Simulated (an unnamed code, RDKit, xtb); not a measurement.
# Solving Al2SiH2ClO, step by step, part 2 of 2

Task: start from the formula Al2SiH2ClO (odd number of electrons), draw up candidate structures, narrow them down in stages, and characterise the one that lies lowest at 298.15 K.

xtb, the unnamed code and PySCF; isolated molecules. Earlier steps stand in the parts before.

## Step 12: c833a at CCSD(T)/def2-SVP

Input file input.yaml:

```yaml
basis:
  gaussian:
    orbitals: def2-SVP
crystal:
  periodic: [false, false, false]
  atoms:
    - symbol: Al
      position_ang: [-0.371128, 0.972445, 0.032586]
    - symbol: Al
      position_ang: [0.256367, -1.742709, -0.185782]
    - symbol: Cl
      position_ang: [1.059334, -3.520328, -0.945232]
    - symbol: O
      position_ang: [0.462419, -0.198370, -0.944953]
    - symbol: Si
      position_ang: [-1.029217, -0.755420, 1.553191]
    - symbol: H
      position_ang: [-0.445285, 2.515451, -0.287304]
    - symbol: H
      position_ang: [-1.759940, -1.112647, 2.801425]
correlation:
  method: ccsd_t
  frozen_orbitals: {O: 1, Si: 5, Al: 5, Cl: 5, H: 0}
magnetization:
  spin_polarized: true
  initial_magnetization: 1
scf:
  omitted_lower_state_checks: [cluster_reference]
```

On the command line:

```sh
$ dft run input.yaml --threads 2 --pin off --max-ram 4350MiB --events-out events.jsonl --progress --plain --runs-dir runs
```

Output (excerpt; [...] marks lines left out):

```text
Warning: RAYON_NUM_THREADS=2 ignored (pool sized by the plan → 2); use --threads N
Functional definition: HF
  name "HF"
[...]
871 factors; integrals over basis functions are off by at most 9.3e-4 eV
[...]
mean field -35591.99860841 eV, -1307.9818237360 hartree, gradient 7.6e-6 eV, S^2 0.766336; 1 other end points of the search recorded, 0 dependent functions left out
21 core orbitals not correlated: weight in the atoms' cores, before any rotation towards them, 1.000 or more for the frozen orbitals, at most 0.000 for the correlated occupied ones
reference -35591.99860841 eV, -1307.9818237360 hartree; 13, 12 occupied and 62, 63 virtual orbitals, 871 factors
second order -13.73658088 eV of doubles, -0.00000000 eV of singles
cycle   1  -14.32425706 eV  change   -5.9e-1 eV  update   1.1e-1
[...]
cycle  11  -14.86938598 eV  change    3.7e-6 eV  update   1.3e-5
perturbative correction -0.43621709 eV, -0.0160306822 hartree
Total energy: -35607.30421147 eV, -1308.5442942740 hartree
Checks for a lower state left out: cluster_reference
```

Run time: 13 s. Hardware: 2 threads of Intel Xeon Platinum 8259CL at 2.50GHz (Skylake/Cascade Lake), shared host; peak memory 0.55 GiB.

## Step 13: Free energies and the winner

Energies in kcal/mol from c190c; G adds the thermal terms to the CCSD(T)/def2-SVP + MP2/def2-TZVPP - MP2/def2-SVP energy. The columns left of the relaxed level are at the tight-binding geometries, except for labels with r, relaxed at the screening level.

| label | SMILES | spin | r2SCAN-D4/def2-SVP | PBE0-D3(BJ)/def2-SVP | HF/def2-SVP | MP2/def2-SVP | CCSD(T)/def2-SVP + MP2/def2-TZVPP - MP2/def2-SVP | G | share at equilibrium | T1 |
| --- | --- | --- | --- | --- | --- | --- | --- | --- | --- | --- |
| c190c | [Al][O][Al]([SiH2])[Cl] | doublet | 0.0 | 0.0 | 0.0 | 0.0 | 0.0 | 0.0 | 100.0 % | 0.016 |
| c833a | [Cl][Al]1[O][AlH][SiH]1 ‡ | doublet | 10.6 | 3.6 | 15.0 | 7.3 | 7.6 | 9.4 | < 0.1 % | 0.017 |
| c115ar | [SiH2][Al]1[O][Al]1[Cl] | doublet | 26.0 | 33.2 | 46.2 | 36.0 | 35.2 | 35.4 | < 0.1 % | 0.019 |

‡ marks the bonded skeleton alone, with all bonds drawn single: no Lewis structure was assigned that passes a check against the bond lengths.

Lowest found: c190c, `[Al][O][Al]([SiH2])[Cl]`, a doublet of point group C1. Bond lengths: Al1–Cl3 2.105 Å, Al1–O4 1.697 Å, Al2–O4 1.719 Å, Al1–Si5 2.370 Å, Si5–H6 1.493 Å, Si5–H7 1.492 Å. Angles: Cl3–Al1–O4 119.3°, Cl3–Al1–Si5 118.6°, O4–Al1–Si5 122.0°, Al1–O4–Al2 177.4°, Al1–Si5–H6 121.4°, Al1–Si5–H7 121.8°, H6–Si5–H7 111.6°.

```xyz
7

Al    2.1455   -0.1083    0.3218
Al    4.2904   -2.7600    0.1416
Cl    2.6660    1.4997    1.5768
O     3.1862   -1.4445    0.2085
Si    0.1796    0.0666   -0.9904
H    -0.3930   -1.1173   -1.6966
H    -0.8623    1.0970   -0.7115
```

## Step 14: Density, orbitals and dipole (PBE0/def2-TZVPD)

Input file input.yaml:

```yaml
crystal:
  periodic: [false, false, false]
  atoms:
    - {symbol: Al, position_ang: [2.145490, -0.108257, 0.321751]}
    - {symbol: Al, position_ang: [4.290404, -2.760023, 0.141588]}
    - {symbol: Cl, position_ang: [2.665962, 1.499657, 1.576790]}
    - {symbol: O, position_ang: [3.186193, -1.444521, 0.208485]}
    - {symbol: Si, position_ang: [0.179581, 0.066616, -0.990409]}
    - {symbol: H, position_ang: [-0.393023, -1.117305, -1.696573]}
    - {symbol: H, position_ang: [-0.862296, 1.096980, -0.711541]}
basis:
  gaussian: {orbitals: def2-TZVPD}
magnetization: {spin_polarized: true, initial_magnetization: 1}
hamiltonian: {xc: {name: PBE0}}
output: {forces: true, orbitals: {seedname: orbitals}}
```

On the command line:

```sh
$ dft run input.yaml --threads 2 --pin off --max-ram 4350MiB --events-out events.jsonl --progress --plain --runs-dir runs
```

Output (excerpt; [...] marks lines left out):

```text
Warning: RAYON_NUM_THREADS=2 ignored (pool sized by the plan → 2); use --threads N
[... 2 set-up lines as earlier in the session ...]
[...]
1478 factors; their error is unknown
[...]
mean field -35663.39311665 eV, -1310.6055235206 hartree, gradient 6.9e-5 eV, S^2 0.756818; 0 other end points of the search recorded, 0 dependent functions left out
[...]
reference -35663.39316314 eV, -1310.6055252293 hartree; 34, 33 occupied and 199, 200 virtual orbitals, 1478 factors
[...]
Atom 2 at     2.665962     1.499657     1.576790 Å, force    -0.032619    -0.058347    -0.054865 eV/Å
Atom 3 at     3.186193    -1.444521     0.208485 Å, force    -0.030651     0.041879     0.000880 eV/Å
Atom 4 at     0.179581     0.066616    -0.990409 Å, force    -0.150192    -0.002633    -0.051372 eV/Å
Atom 5 at    -0.393023    -1.117305    -1.696573 Å, force     0.033965     0.111329     0.062016 eV/Å
Atom 6 at    -0.862296     1.096980    -0.711541 Å, force     0.079908    -0.100784    -0.032446 eV/Å
Dipole moment:    -0.084374    -0.243063    -0.184809 e Å
```

It took 20 s on 2 threads of Intel Xeon Platinum 8259CL at 2.50GHz (Skylake/Cascade Lake), shared host; peak memory 0.96 GiB.

## Step 15: Frequencies after a tight-binding relaxation (GFN2-xTB)

Input file start.xyz:

```xyz
7
c190c
Al     2.145490    -0.108257     0.321751
Al     4.290404    -2.760023     0.141588
Cl     2.665962     1.499657     1.576790
O      3.186193    -1.444521     0.208485
Si     0.179581     0.066616    -0.990409
H     -0.393023    -1.117305    -1.696573
H     -0.862296     1.096980    -0.711541
```

On the command line:

```sh
$ xtb start.xyz --gfn 2 --ohess tight --uhf 1
```

Output (excerpt; [...] marks lines left out):

```text
[...]
         ::                     SUMMARY                     ::
         :::::::::::::::::::::::::::::::::::::::::::::::::::::
         :: total energy             -13.615230940638 Eh    ::
         :: gradient norm              0.000383511555 Eh/a0 ::
         :: HOMO-LUMO gap              1.856150402350 eV    ::
         ::.................................................::
         :: SCC energy               -13.676714503561 Eh    ::
         :: -> isotropic ES            0.056140665598 Eh    ::
         :: -> anisotropic ES          0.001274056875 Eh    ::
         :: -> anisotropic XC         -0.003217141761 Eh    ::
         :: -> dispersion             -0.006433013125 Eh    ::
         :: repulsion energy           0.061483562922 Eh    ::
         :: add. restraining           0.000000000000 Eh    ::
         :: total charge               0.000000000000 e     ::
         :::::::::::::::::::::::::::::::::::::::::::::::::::::
[...]
          | TOTAL ENERGY              -13.615230940670 Eh   |
          | TOTAL ENTHALPY            -13.585514676018 Eh   |
          | TOTAL FREE ENERGY         -13.630179267607 Eh   |
          | GRADIENT NORM               0.000383488849 Eh/α |
[...]
```

## Step 16: The cation at the same geometry (PBE0/def2-TZVPD)

Edit input.yaml of step 14 so:

```diff
@@ -12,4 +12,3 @@
   gaussian: {orbitals: def2-TZVPD}
-magnetization: {spin_polarized: true, initial_magnetization: 1}
+total_charge: 1
 hamiltonian: {xc: {name: PBE0}}
-output: {forces: true, orbitals: {seedname: orbitals}}
```

On the command line:

```sh
$ dft run input.yaml --threads 2 --pin off --max-ram 4350MiB --events-out events.jsonl --progress --plain --runs-dir runs
```

Output (excerpt; [...] marks lines left out):

```text
Warning: RAYON_NUM_THREADS=2 ignored (pool sized by the plan → 2); use --threads N
[... 2 set-up lines as earlier in the session ...]
[...]
1478 factors; their error is unknown
[...]
mean field -35655.32093616 eV, -1310.3088763594 hartree, gradient 1.7e-5 eV, S^2 0.000000; 1 other end points of the search recorded, 0 dependent functions left out
reference -35655.32098009 eV, -1310.3088779737 hartree; 33, 33 occupied and 200, 200 virtual orbitals, 1478 factors
Total energy: -35655.32098009 eV, -1310.3088779737 hartree
```

It took 19 s on 2 threads of Intel Xeon Platinum 8259CL at 2.50GHz (Skylake/Cascade Lake), shared host; peak memory 0.77 GiB.

Difference from the parent: 8.07 eV. Only this spin of the product was run; a higher spin can lie lower.

## Step 17: The anion at the same geometry (PBE0/def2-TZVPD)

Input file input.yaml:

```yaml
crystal:
  periodic: [false, false, false]
  atoms:
    - symbol: Al
      position_ang: [2.145490, -0.108257, 0.321751]
    - symbol: Al
      position_ang: [4.290404, -2.760023, 0.141588]
    - symbol: Cl
      position_ang: [2.665962, 1.499657, 1.576790]
    - symbol: O
      position_ang: [3.186193, -1.444521, 0.208485]
    - symbol: Si
      position_ang: [0.179581, 0.066616, -0.990409]
    - symbol: H
      position_ang: [-0.393023, -1.117305, -1.696573]
    - symbol: H
      position_ang: [-0.862296, 1.096980, -0.711541]
basis:
  gaussian: {orbitals: def2-TZVPD}
total_charge: -1
hamiltonian: {xc: {name: PBE0}}
scf: {lower_state_search: "off"}
```

On the command line:

```sh
$ dft run input.yaml --threads 2 --pin off --max-ram 4350MiB --events-out events.jsonl --progress --plain --runs-dir runs
```

Output (excerpt; [...] marks lines left out):

```text
Warning: RAYON_NUM_THREADS=2 ignored (pool sized by the plan → 2); use --threads N
[... 2 set-up lines as earlier in the session ...]
[...]
1478 factors; their error is unknown
[...]
mean field -35664.86291016 eV, -1310.6595374361 hartree, gradient 6.4e-6 eV, S^2 0.000000; 0 other end points of the search recorded, 0 dependent functions left out
reference -35664.86295466 eV, -1310.6595390714 hartree; 34, 34 occupied and 199, 199 virtual orbitals, 1478 factors
Total energy: -35664.86295466 eV, -1310.6595390714 hartree
Checks for a lower state left out: stability, starts, cluster_reference, orbital_swaps, neighbouring_geometries, increment
```

Run time: 6 s. Hardware: 2 threads of Intel Xeon Platinum 8259CL at 2.50GHz (Skylake/Cascade Lake), shared host; peak memory 0.56 GiB.

Parent less the species with the added electron: 1.47 eV.

## Step 18: The quartet at the same geometry (PBE0/def2-TZVPD)

Input file input.yaml:

```yaml
crystal:
  periodic: [false, false, false]
  atoms:
    - {symbol: Al, position_ang: [2.145490, -0.108257, 0.321751]}
    - {symbol: Al, position_ang: [4.290404, -2.760023, 0.141588]}
    - {symbol: Cl, position_ang: [2.665962, 1.499657, 1.576790]}
    - {symbol: O, position_ang: [3.186193, -1.444521, 0.208485]}
    - {symbol: Si, position_ang: [0.179581, 0.066616, -0.990409]}
    - {symbol: H, position_ang: [-0.393023, -1.117305, -1.696573]}
    - {symbol: H, position_ang: [-0.862296, 1.096980, -0.711541]}
basis:
  gaussian:
    orbitals: def2-TZVPD
magnetization:
  spin_polarized: true
  initial_magnetization: 3
hamiltonian:
  xc: pbe0
```

On the command line:

```sh
$ dft run input.yaml --threads 2 --pin off --max-ram 4350MiB --events-out events.jsonl --progress --plain --runs-dir runs
```

Output (excerpt; [...] marks lines left out):

```text
Warning: RAYON_NUM_THREADS=2 ignored (pool sized by the plan → 2); use --threads N
[... 2 set-up lines as earlier in the session ...]
[...]
1478 factors; their error is unknown
[...]
mean field -35660.39543908 eV, -1310.4953609019 hartree, gradient 7.4e-6 eV, S^2 3.758039; 3 other end points of the search recorded, 0 dependent functions left out
reference -35660.39548600 eV, -1310.4953626263 hartree; 35, 32 occupied and 198, 201 virtual orbitals, 1478 factors
Total energy: -35660.39548600 eV, -1310.4953626263 hartree
```

It took 70 s on 2 threads of Intel Xeon Platinum 8259CL at 2.50GHz (Skylake/Cascade Lake), shared host; peak memory 1.4 GiB.

It lies 3.00 eV above the doublet.

## Step 19: What came out

What follows sums up all 2 parts.

| quantity | value |
| --- | --- |
| lowest structure found | [Al][O][Al]([SiH2])[Cl], doublet, C1 |
| next finalist | [Cl][Al]1[O][AlH][SiH]1 ‡, doublet, 9.4 kcal/mol higher in G |
| share at equilibrium, among the finalists | 100.0 % |
| funnel | 127 starts, 66 minima at GFN2-xTB, 13 screening runs, 3 rescued, 3 relaxed, 3 ranked |
| harmonic wavenumbers, lowest and highest (PBE0-D3(BJ)/def2-SVP) | 47 and 2256 cm⁻¹ |
| rotational constants, same geometry | 0.06835, 0.0385, 0.02464 cm⁻¹ |
| dipole moment (PBE0/def2-TZVPD) | 1.52 D |
| HOMO energy (highest over α and β) (PBE0/def2-TZVPD) | -6.21 eV |
| LUMO energy (lowest over α and β) (PBE0/def2-TZVPD) | -2.97 eV |
| vertical ionisation energy (to the singlet cation) | 8.07 eV |
| vertical electron affinity | 1.47 eV |
| vertical quartet less doublet | +3.00 eV |

What this shows: The search ends on `[Al][O][Al]([SiH2])[Cl]`. Among the finalists first place is clear (9.4 kcal/mol); structures outside the list aren't covered. r2SCAN-D4/def2-SVP, PBE0-D3(BJ)/def2-SVP, HF/def2-SVP and MP2/def2-SVP already put its bonding pattern lowest among the structures in one piece. The search is not exhaustive (a finite list of starts, one conformer a finalist), so a lower isomer can't be ruled out. Patterns outside the rules of the enumeration were met only by chance.

‡ marks the bonded skeleton alone, with all bonds drawn single: no Lewis structure was assigned that passes a check against the bond lengths.
